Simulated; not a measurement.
# Al3NiW: from a guess to a relaxed structure, part 2 of 4

The task: take a trial cell of Al3NiW to zero force and stress.

DFT PBE, scalar-relativistic, plane waves, PAW. The steps go on from the part before.

## Step 3: Rough relaxation on the coarse mesh

Input file input.yaml:

```yaml
crystal:
  lattice:
    - [4.1101534, 0.0, 0.0]
    - [0.0, 4.1101534, 0.0]
    - [0.0, 0.0, 4.1101534]
  atoms:
    - { symbol: Al, position: [0.0, 0.5, 0.5] }
    - { symbol: Al, position: [0.5, 0.0, 0.5] }
    - { symbol: Al, position: [0.5, 0.5, 0.0] }
    - { symbol: Ni, position: [0.0, 0.0, 0.0], spin: 2.0 }
    - { symbol: W, position: [0.5, 0.5, 0.5] }
basis:
  ecutwfc: 420
kpoints:
  mp_grid: { grid: [4, 4, 4] }
hamiltonian:
  xc: pbe
scf:
  occupations: { method: gaussian, width: 0.1 }
  lower_state_search: "off"
output:
  forces: true
  stress: true
  eigenvalues: true
  populations: true
magnetization:
  spin_polarized: true
relax:
  adjacent_minimum: "off"
  f_tol: 0.04
  max_steps: 70
  cell: { stress_tol: 0.4 }
```

Launch:

```console
> dft run input.yaml --threads 1 --pin off --max-ram 2560MiB --backend cpu --events-out ev --progress --plain --runs-dir out
```

The log of the run:

```text
Warning: RAYON_NUM_THREADS=1 ignored (pool sized by the plan → 1); use --threads N
Engine: dft, aarch64-unknown-linux-gnu
Pseudopotentials: kind: paw
Pseudopotential: Al, paw, valence charge 3, recommended cutoff 420 eV (normal), Al.paw
Pseudopotential: Ni, paw, valence charge 18, recommended cutoff 420 eV (normal), Ni.paw
Pseudopotential: W, paw, valence charge 14, recommended cutoff 420 eV (normal), W.paw
Functional definition: PBE
  parameter kappa = 0.804
  parameter beta = 0.06672455060314922
  exchange = pbe_x(kappa = kappa, mu = beta*pi^2/3)
  correlation = pbe_c(beta = beta)
Crystal: 5 atoms, lattice volume = 69.434 Å³
Basis set: ecut = 420 eV, 1357 PW (Γ), exchange–correlation on 60×60×60 points (8 copies of the dense FFT grid, shifted against one another)
Bands: 27, of which v1, the nominal top of the filled ones, is band 21 counted from 1 (20 counted from 0)
Symmetry: 48 space group operations
Space group: Pm-3m (ITA 221), of the structure as read, at distance tolerance 4.1e-5 Å
Magnetic group: BNS 221.92 (UNI 1594), of the structure as read, at distance tolerance 4.1e-5 Å
k-points: 10 of 64
Non-local potential: Al, projectors of the file, l = 0: 2, l = 1: 2, l = 2: 1
Non-local potential: Ni, projectors of the file, l = 0: 3, l = 1: 2, l = 2: 3, l = 3: 1
Non-local potential: W, projectors of the file, l = 0: 3, l = 1: 2, l = 2: 2, l = 3: 1
PAW form: soft (Blöchl's): semilocal exchange-correlation on the pseudo side does not see the compensation charge
PAW one-centre angular grid: Al, 110 points (default); XC on 64 Gauss nodes
PAW one-centre angular grid: Ni, 590 points (default); XC on 64 Gauss nodes
PAW one-centre angular grid: W, 590 points (default); XC on 64 Gauss nodes
Initial density: superposition of atomic densities (chi_scale 0.1, normalization cell, long waves kept (reshape's long-wave potential 0.00 eV rms))
Starting moments: Σ|m| = 2 μB on 1 of 5 sites
Initial wavefunctions: pseudopotential atomic-orbital guess
Functional: x = pbe(κ = 0.804, μ = 0.2195149727645171), c = pbe(β = 0.06672455060314922)
SCF iter   1: F=—  HF=-17829.664973 eV  |F-HF|=—  |Δ(HF+E_count)|=         —  Δρ=2.08e-1 (↑4.41e-2 ↓2.08e-1)  dr2=2.86e1  dr2_m=6.26e0  M=0.144 μB ∫|m|=0.268 μB  β_m=0.30  ethr=3.10e-3  ⟨swp⟩=6.3  Hψ=2510  notcnv=0
preconditioner: auto → Resta (q_TF=auto, 2.499 Å⁻¹)  ε∞=9.3  [insulator: Δε(μ)=0.141 eV  Ē_g=7.746 eV  σ=0.100 eV  W_gap=0.51  n_scr=18 (ndim 8)  ℏωp=22.3 eV  f_vac=0.000  D(μ)=1.78/eV (n_scr^D=6)  ε∞_Penn≈9.3]
spin=Collinear: Resta preconditioning applied to the charge; magnetization (m = ρ↑ − ρ↓) channel mixes plain (no charge-response kernel on spin).
SCF iter   2: F=—  HF=-17827.521809 eV  |F-HF|=—  |Δ(HF+E_count)|=    2.14e0  Δρ=1.06e-1 (↑1.02e-1 ↓1.06e-1)  dr2=3.17e1  dr2_m=7.30e-2  M=1.878 μB ∫|m|=2.120 μB  β_m=0.30  ethr=3.10e-3  ⟨swp⟩=3.5  Hψ=1418  notcnv=0  defer=26
preconditioner: auto → Kerker (q_TF=auto, 2.499 Å⁻¹)  [metal: Δε(μ)=0.019 eV  Ē_g=6.807 eV  σ=0.100 eV  W_gap=0.11  n_scr=18 (ndim 8)  ℏωp=22.3 eV  f_vac=0.000  D(μ)=5.46/eV (n_scr^D=80)]
spin=Collinear: Kerker preconditioning applied to the charge; magnetization (m = ρ↑ − ρ↓) channel mixes plain (no charge-response kernel on spin).
SCF iter   3: F=—  HF=-17825.684573 eV  |F-HF|=—  |Δ(HF+E_count)|=    1.84e0  Δρ=1.25e-1 (↑4.17e-2 ↓1.25e-1)  dr2=6.05e0  dr2_m=3.92e0  M=0.475 μB ∫|m|=0.656 μB  β_m=0.30  ethr=3.10e-3  ⟨swp⟩=3.0  Hψ=1282  notcnv=0  defer=21
SCF iter   4: F=—  HF=-17824.613424 eV  |F-HF|=—  |Δ(HF+E_count)|=    1.07e0  Δρ=6.80e-2 (↑6.80e-2 ↓2.36e-2)  dr2=1.54e0  dr2_m=1.21e0  M=1.236 μB ∫|m|=1.391 μB  β_m=0.30  ethr=3.10e-3  ⟨swp⟩=2.6  Hψ=1010  notcnv=0  defer=26
SCF iter   5: F=—  HF=-17824.708796 eV  |F-HF|=—  |Δ(HF+E_count)|=   9.54e-2  Δρ=1.16e-1 (↑4.58e-2 ↓1.16e-1)  dr2=3.31e0  dr2_m=4.12e0  M=0.426 μB ∫|m|=0.672 μB  β_m=0.30  ethr=3.10e-3  ⟨swp⟩=2.0  Hψ=931  notcnv=0  defer=27
SCF iter   6: F=—  HF=-17824.489201 eV  |F-HF|=—  |Δ(HF+E_count)|=   2.20e-1  Δρ=5.92e-2 (↑5.92e-2 ↓4.57e-2)  dr2=1.38e-1  dr2_m=1.75e0  M=1.092 μB ∫|m|=1.251 μB  β_m=0.30  ethr=3.10e-3  ⟨swp⟩=2.0  Hψ=811  notcnv=0  defer=27
SCF iter   7: F=—  HF=-17824.611638 eV  |F-HF|=—  |Δ(HF+E_count)|=   1.22e-1  Δρ=5.68e-2 (↑4.42e-2 ↓5.68e-2)  dr2=1.27e-1  dr2_m=1.62e0  M=0.845 μB ∫|m|=0.985 μB  β_m=0.30  ethr=3.36e-4  ⟨swp⟩=1.5  Hψ=667  notcnv=0  defer=27
Mixer restart at iter 7: flushing history
spin-set hold released at iteration 7 (the charge has settled, or the pull on large starting moments outlasts its swing): the magnetisation degrees of freedom join the quasi-Newton model from the next iteration; the mixer history was flushed
SCF iter   8: F=—  HF=-17824.702086 eV  |F-HF|=—  |Δ(HF+E_count)|=   9.04e-2  Δρ=4.03e-2 (↑4.03e-2 ↓2.82e-2)  dr2=6.54e-2  dr2_m=7.44e-1  M=0.910 μB ∫|m|=1.031 μB  β_m=0.56  ethr=3.10e-4  ⟨swp⟩=1.9  Hψ=765  notcnv=0  defer=27
SCF iter   9: F=—  HF=-17825.421047 eV  |F-HF|=—  |Δ(HF+E_count)|=   7.19e-1  Δρ=1.05e-1 (↑1.43e-2 ↓1.05e-1)  dr2=7.50e0  dr2_m=1.43e0  M=0.143 μB ∫|m|=0.332 μB  β_m=0.20  ethr=1.60e-4  ⟨swp⟩=2.7  Hψ=1167  notcnv=0  defer=27  recentre
SCF iter  10: F=—  HF=-17824.807171 eV  |F-HF|=—  |Δ(HF+E_count)|=   6.14e-1  Δρ=2.60e-2 (↑2.35e-2 ↓2.60e-2)  dr2=1.84e-2  dr2_m=3.88e-1  M=0.604 μB ∫|m|=0.719 μB  β_m=0.72  ethr=1.60e-4  ⟨swp⟩=2.9  Hψ=1170  notcnv=0  defer=27
SCF iter  11: F=—  HF=-17824.889794 eV  |F-HF|=—  |Δ(HF+E_count)|=   8.26e-2  Δρ=1.56e-2 (↑2.24e-3 ↓1.56e-2)  dr2=1.31e-1  dr2_m=4.69e-2  M=0.254 μB ∫|m|=0.334 μB  β_m=0.78  ethr=4.49e-5  ⟨swp⟩=2.0  Hψ=1024  notcnv=0  defer=26
SCF iter  12: F=—  HF=-17824.895859 eV  |F-HF|=—  |Δ(HF+E_count)|=   6.07e-3  Δρ=7.05e-3 (↑7.05e-3 ↓6.57e-3)  dr2=1.13e-1  dr2_m=9.87e-5  M=0.244 μB ∫|m|=0.269 μB  β_m=0.89  ethr=4.49e-5  ⟨swp⟩=2.0  Hψ=824  notcnv=0  defer=26
SCF iter  13: F=—  HF=-17824.894825 eV  |F-HF|=—  |Δ(HF+E_count)|=   1.03e-3  Δρ=5.47e-3 (↑5.47e-3 ↓3.97e-3)  dr2=4.97e-2  dr2_m=3.62e-4  M=0.178 μB ∫|m|=0.196 μB  β_m=0.81  ethr=4.49e-5  ⟨swp⟩=1.0  Hψ=691  notcnv=0  defer=26
SCF iter  14: F=—  HF=-17824.893321 eV  |F-HF|=—  |Δ(HF+E_count)|=   1.50e-3  Δρ=7.57e-4 (↑5.39e-4 ↓7.57e-4)  dr2=8.20e-5  dr2_m=2.61e-4  M=0.072 μB ∫|m|=0.080 μB  β_m=0.90  ethr=4.49e-5  ⟨swp⟩=1.5  Hψ=590  notcnv=0  defer=26
SCF iter  15: F=—  HF=-17824.893485 eV  |F-HF|=—  |Δ(HF+E_count)|=   1.64e-4  Δρ=4.49e-4 (↑4.49e-4 ↓4.35e-4)  dr2=1.50e-6  dr2_m=1.24e-4  M=0.048 μB ∫|m|=0.053 μB  β_m=0.95  ethr=2.00e-7  ⟨swp⟩=2.0  Hψ=840  notcnv=0  defer=26
SCF iter  16: F=—  HF=-17824.893595 eV  |F-HF|=—  |Δ(HF+E_count)|=   1.10e-4  Δρ=4.56e-4 (↑4.56e-4 ↓1.01e-4)  dr2=2.07e-4  dr2_m=2.24e-5  M=0.022 μB ∫|m|=0.024 μB  β_m=0.95  ethr=3.67e-9  ⟨swp⟩=3.0  Hψ=1142  notcnv=0  defer=26
SCF iter  17: F=—  HF=-17824.893613 eV  |F-HF|=—  |Δ(HF+E_count)|=   1.85e-5  Δρ=1.94e-4 (↑1.80e-4 ↓1.94e-4)  dr2=9.78e-5  dr2_m=1.50e-7  M=-0.000 μB ∫|m|=0.001 μB  β_m=0.70  ethr=3.67e-9  ⟨swp⟩=3.0  Hψ=1071  notcnv=0  defer=26
SCF iter  18: F=—  HF=-17824.893519 eV  |F-HF|=—  |Δ(HF+E_count)|=   9.39e-5  Δρ=1.53e-4 (↑1.53e-4 ↓5.77e-5)  dr2=6.22e-6  dr2_m=6.92e-6  M=-0.011 μB ∫|m|=0.012 μB  β_m=0.85  ethr=3.67e-9  ⟨swp⟩=2.5  Hψ=980  notcnv=0  defer=26
SCF iter  19: F=—  HF=-17824.893525 eV  |F-HF|=—  |Δ(HF+E_count)|=   6.00e-6  Δρ=4.20e-5 (↑4.20e-5 ↓7.31e-6)  dr2=1.34e-6  dr2_m=2.39e-7  M=-0.002 μB ∫|m|=0.002 μB  β_m=0.92  ethr=3.67e-9  ⟨swp⟩=2.2  Hψ=941  notcnv=0  defer=26
iter 20 did not close the SCF: its close was put off for a magnetic moment that had not settled (scf_convergence_deferred on its scf_iter line)
SCF iter  20: F=-17824.893526 eV  HF=-17824.893526 eV  |F-HF|=1.95e-9  |Δ(HF+E_count)|=   1.56e-7  Δρ=1.80e-6 (↑9.64e-7 ↓1.80e-6)  dr2=3.11e-9  dr2_m=5.78e-10  M=-0.000 μB ∫|m|=0.000 μB  β_m=0.96  ethr=2.44e-10  ⟨swp⟩=8.3  Hψ=2668  notcnv=0
iter 21 did not close the SCF: its close was put off for a magnetic moment that had not settled (scf_convergence_deferred on its scf_iter line)
SCF iter  21: F=-17824.893526 eV  HF=-17824.893526 eV  |F-HF|=1.66e-9  |Δ(HF+E_count)|=  2.33e-10  Δρ=1.56e-6 (↑2.85e-7 ↓1.56e-6)  dr2=1.85e-9  dr2_m=3.83e-10  M=-0.000 μB ∫|m|=0.000 μB  β_m=0.98  ethr=7.57e-12  ⟨swp⟩=1.0  Hψ=1295  notcnv=0
SCF iter  22: F=-17824.893526 eV  HF=-17824.893526 eV  |F-HF|=1.09e-11  |Δ(HF+E_count)|=  2.66e-10  Δρ=1.23e-7 (↑1.23e-7 ↓5.57e-8)  dr2=1.65e-11  dr2_m=3.37e-12  M=-0.000 μB ∫|m|=0.000 μB  ethr=4.51e-12  ⟨swp⟩=1.1  Hψ=1274  notcnv=0
WARN: the starting moments were not kept: the SCF closed with an absolute magnetisation of 8.7e-6 μB, where they sum to 2 μB in size (1 site). That is at most 0.1 of that sum. Measured as dr2_m measures the in/out step, that magnetisation stands 1.2e-10 eV from none, at or under the dr2_threshold of 1.0e-7 eV: it is no larger than a step whose dr2_m would equal this threshold. The system may hold no moment; this SCF shows only that its start led to no more than that. To try another start: raise the starting moments (crystal.atoms[].spin, magnetization.per_species, magnetization.initial_magnetization, or on a non-collinear deck that types none of these the spinor_matrix: blocks that start its atoms; where the total moment is fixed, keep their sum and leave initial_magnetization as it is; typed ones take the place of any that the run laid by itself, positive ones on a crystal's lanthanoids without a Hubbard term where scf.initial_density.shell_occupations: [] is typed) or, if the notice of its spin-set hold's release reads "site moments contracting" or "site moments show no strong build", lengthen the hold (scf.mixing.spin_hold: { on: { confirm: 4 } }). Each may lead to a state that holds a moment. A second SCF, from the converged charge density, with the starting moments and any scf.initial_density.shell_occupations laid on it anew, would have followed, and was not run: the deck does not ask for one (magnetization.retry_lost_moments is false, the default). To let it run, set magnetization.retry_lost_moments: true and run the deck again, where that key's refused combinations let it; where memory then withholds it, that run's warning says so.
SCF 1 converged in 22 iterations: F = -17824.893526 eV  dr2 = 1.65e-11
relax step   1: F+E_penalty+E_count = -17824.89352558 eV  Δ(F+E_penalty+E_count) = +0.000e0 eV  max|allowed force component| = 2.409e-29 eV/Å  Δτ_max = 0.0000 Å  P = +71.656 GPa  Ω = 69.434 Å³  (22 SCF iters, dr2 threshold 1.00e-7 eV, accepted)
[... from here on, the SCF cycles and remarks between the steps are left out ...]
relax step   2: F+E_penalty+E_count = -17828.42205730 eV  Δ(F+E_penalty+E_count) = -3.529e0 eV  max|allowed force component| = 8.355e-30 eV/Å  Δτ_max = 0.0000 Å  P = +37.694 GPa  Ω = 80.092 Å³  energy of the carried Pulay correction = -3.898e-3 eV  (13 SCF iters, dr2 threshold 5.00e-7 eV, accepted)
relax step   3: F+E_penalty+E_count = -17830.31439797 eV  Δ(F+E_penalty+E_count) = -1.892e0 eV  max|allowed force component| = 1.168e-29 eV/Å  Δτ_max = 0.0000 Å  P = +16.411 GPa  Ω = 91.747 Å³  energy of the carried Pulay correction = -7.577e-3 eV  (13 SCF iters, dr2 threshold 5.00e-7 eV, accepted)
relax step   4: F+E_penalty+E_count = -17831.02111829 eV  Δ(F+E_penalty+E_count) = -7.067e-1 eV  max|allowed force component| = 9.111e-30 eV/Å  Δτ_max = 0.0000 Å  P = +4.029 GPa  Ω = 103.300 Å³  energy of the carried Pulay correction = -1.074e-2 eV  (16 SCF iters, dr2 threshold 5.00e-7 eV, accepted)
relax step   5: F+E_penalty+E_count = -17831.07897529 eV  Δ(F+E_penalty+E_count) = -5.786e-2 eV  max|allowed force component| = 3.497e-30 eV/Å  Δτ_max = 0.0000 Å  P = -0.667 GPa  Ω = 109.001 Å³  energy of the carried Pulay correction = -1.216e-2 eV  (11 SCF iters, dr2 threshold 5.00e-7 eV, accepted)
relax step   6: F+E_penalty+E_count = -17831.08088832 eV  Δ(F+E_penalty+E_count) = -1.913e-3 eV  max|allowed force component| = 9.184e-30 eV/Å  Δτ_max = 0.0000 Å  P = +0.041 GPa  Ω = 108.130 Å³  energy of the carried Pulay correction = -1.195e-2 eV  (8 SCF iters, dr2 threshold 5.00e-7 eV, accepted)
relax step   7: F+E_penalty+E_count = -17831.27683328 eV  Δ(F+E_penalty+E_count) = -1.959e-1 eV  max|allowed force component| = 8.382e-30 eV/Å  Δτ_max = 0.0000 Å  P = +2.799 GPa  Ω = 108.130 Å³  stress off target by 2.80e0 GPa  SCF on the basis re-selected at this cell (its energy is not comparable with the rows above)  (13 SCF iters)
relax step   8: F+E_penalty+E_count = -17831.31354470 eV  Δ(F+E_penalty+E_count) = -3.671e-2 eV  max|allowed force component| = 4.740e-30 eV/Å  Δτ_max = 0.0000 Å  P = +0.742 GPa  Ω = 111.580 Å³  energy of the carried Pulay correction = -1.045e-3 eV  (12 SCF iters, dr2 threshold 5.00e-7 eV, accepted)
relax step   9: F+E_penalty+E_count = -17831.31615130 eV  Δ(F+E_penalty+E_count) = -2.607e-3 eV  max|allowed force component| = 4.214e-30 eV/Å  Δτ_max = 0.0000 Å  P = -0.007 GPa  Ω = 112.942 Å³  energy of the carried Pulay correction = -1.533e-3 eV  (10 SCF iters, dr2 threshold 5.00e-7 eV, accepted)
relax step  10: F+E_penalty+E_count = -17831.31747187 eV  Δ(F+E_penalty+E_count) = -1.321e-3 eV  max|allowed force component| = 6.114e-30 eV/Å  Δτ_max = 0.0000 Å  P = -0.016 GPa  Ω = 112.942 Å³  stress off target by 1.65e-2 GPa  SCF on the basis re-selected at this cell (its energy is not comparable with the rows above)  (8 SCF iters)
basis re-selected at this cell: Δ(F+E_penalty+E_count) = -1.321e-3 eV, ΔP = -0.009 GPa vs the last step (what re-selecting the basis moved, of the pressure what is left beyond the Pulay correction that the steps carried, after the strain that the cell walked since its last selection, with what the two solves' SCF thresholds leave and, on support functions, any second-order correction that the steps lacked; it is no measure of the basis error at this ecutwfc). The dense FFT grid was sized anew with the basis: this SCF ran on 36×36×36 points, the steps before it on 32×32×32, so part of this shift can come from that change (see relax.cell in the input reference). This SCF's stress stands 1.65e-2 GPa from its target on what of the cell is left free (relax.cell.stress_tol is 4.00e-1 GPa) and its largest allowed force component is 6.11e-30 eV/Å (relax.f_tol is 4.00e-2 eV/Å): within both
SCF converged after 8 iterations
Magnetization: -1.5989 μB (19.7005 up, 21.2995 down)
Absolute magnetization: 1.8349 μB (∫|ρ↑−ρ↓|, with the PAW one-centre terms)
Spin contamination: 0.0338 ħ² per cell (⟨S²⟩ above its minimum at these occupations)
Per-site moments (μB) at R_I (Å): [(-0.0213552886456958, 0.9969642028239745), (-0.02135528864569667, 0.9969642028239745), (-0.021355288645695907, 0.9969642028239745), (-0.8533139544678426, 1.409920296834146), (-0.3789052013354489, 0.9969642028239745)]
Free energy (F): -17831.317472 eV
Harris-Foulkes:  -17831.317472 eV  (|F-HF|=1.71e-9)
Internal energy: -17831.295604 eV  (E = F + TS)
E sigma→0 (E₀):  -17831.306538 eV
Entropy (-TS):   -0.021868 eV (-4.374 meV/atom)
Fermi energy:    6.490804 eV
--- Per-component energies (eV) ---
  E_band       = -728.833084
  E_kinetic    = 795.161893
  E_local      = -6832.502235  (includes V_loc(G=0)·N_el)
  E_nonlocal   = 691.075221
  E_hartree    = 2864.563111
  E_xc         = -461.436848
  E_vxc        = -422.057679  (∫ρ·V_xc dr)
  E_paw        = -11610.477193  (= ΣΔE_a)
  E_vpaw       = -689.635664  (= ΣTr[D̂ρ^β])
  E_aug_tail   = 0.000478  (compensation charges beyond the density's cutoff)
  E_ewald      = -3277.680032
  E_smearing   = -0.021868  (= −TS)
  E_closure    = 0.000000  (closes the sum)
  Σ components = -17831.317472   (vs F -17831.317472, Δ=0.00e0)
--- Forces (eV/Å), atoms counted from 1 ---
  atom   1  Al    -0.00000000    -0.00000000     0.00000000
  atom   2  Al     0.00000000    -0.00000000    -0.00000000
  atom   3  Al     0.00000000     0.00000000     0.00000000
  atom   4  Ni    -0.00000000    -0.00000000    -0.00000000
  atom   5  W      0.00000000     0.00000000     0.00000000
  max |Σ_I F_I| component: 6.44e-30 eV/Å
--- Stress (GPa, compression-positive) ---
       -0.016494       0.000000       0.000000
       -0.000000      -0.016494       0.000000
        0.000000       0.000000      -0.016494
  P = ⅓ Tr σ = -0.0165 GPa (-0.165 kbar)
--- Band table (eV; the first three rows and the last of 20) ---
  k-point 0 ↑: bands = ["-95.2958", "-65.5943", "-55.7493", "-55.7493", "-55.7493", "-29.9928", "-29.9928", "-29.9928", "-1.0215", "2.9411", "2.9411", "5.8609", "5.8609", "5.8609", "5.8786", "5.8786", "5.9603", "5.9603", "5.9603", "6.7812", "6.7965", "6.7965", "6.7965", "10.4637", "10.4637", "10.7686", "10.7686"]
[... 3 lines left out ...]
--- Relaxed structure (8 steps of the walk, 8 accepted, 2 SCFs on fresh bases) ---
  F+E_penalty+E_count = -17831.31747187 eV   max|allowed force component| = 6.114e-30 eV/Å   (the final SCF, on the basis selected at the relaxed cell)
  cell:  # Å, volume = 112.9424 Å³
    - [4.833765831873816, -4.300867384272563e-33, 4.4296388720906425e-33]
    - [-4.814448702775826e-33, 4.833765831873816, 7.703719777548943e-34]
    - [3.9160575535873787e-33, 7.703719777548943e-34, 4.833765831873816]
  atoms:
    - { symbol: Al, position: [6.345335269800871e-37, 0.5, 0.5] }
    - { symbol: Al, position: [0.5, -5.125078485936424e-37, 0.5] }
    - { symbol: Al, position: [0.5, 0.5, 6.833437982044693e-37] }
    - { symbol: Ni, position: [-2.7821854639923572e-36, 2.416108429369982e-36, -2.9286162779698347e-37] }
    - { symbol: W, position: [0.5, 0.5, 0.5] }
--- Löwdin populations: 5 sites ---
  site symbol       q [e]    m [muB]
     0     Al      3.0128    -0.0177
     1     Al      3.0128    -0.0177
     2     Al      3.0128    -0.0177
     3     Ni     17.3086    -0.8466
     4      W     14.4096    -0.6978
  spilling = 0.005935 (of n_electrons = 41.000000)
```

Run time: 81 s. Hardware: 1 thread of Arm Neoverse N1, shared host; peak memory 0.41 GiB.

Step by step:

```
step  E - E(step 1) (eV/cell)  largest force component (eV/Å)  pressure (GPa)  volume (Å³)
   1                   0.0000                          0.0000           71.66        69.43
   2                  -3.5285                          0.0000           37.69        80.09
   3                  -5.4209                          0.0000           16.41        91.75
   4                  -6.1276                          0.0000            4.03       103.30
   5                  -6.1854                          0.0000           -0.67       109.00
   6                  -6.1874                          0.0000            0.04       108.13
   7                  -6.3833                          0.0000            2.80       108.13
   8                  -6.4200                          0.0000            0.74       111.58
   9                  -6.4226                          0.0000           -0.01       112.94
  10                  -6.4239                          0.0000           -0.02       112.94
```

Step 1 is the start. Steps 7, 10 each repeat the geometry before them on a plane-wave basis chosen anew, so the energy can jump there without any move.

|  | before | after | change |
| --- | --- | --- | --- |
| a (Å) | 4.110 | 4.834 | +17.6 % |
| b (Å) | 4.110 | 4.834 | +17.6 % |
| c (Å) | 4.110 | 4.834 | +17.6 % |
| volume (Å³/atom) | 13.89 | 22.59 | +62.7 % |
| shortest distance (Å) | 2.055 | 2.417 | +17.6 % |
| space group (0.01 Å) | Pm-3m | Pm-3m | same |

The run keeps the 48 symmetry operations of the start, so it could not have lowered the symmetry.

Per atom:

```csv
atom,moment in the atom's sphere (μB),Löwdin electrons
Al1,-0.02,3.01
Al2,-0.02,3.01
Al3,-0.02,3.01
Ni4,-0.85,17.31
W5,-0.38,14.41
```

The Löwdin counts miss 0.24 of the 41 electrons, which the atomic orbitals do not span, so they are no charges.

[end of part 2 of 4]
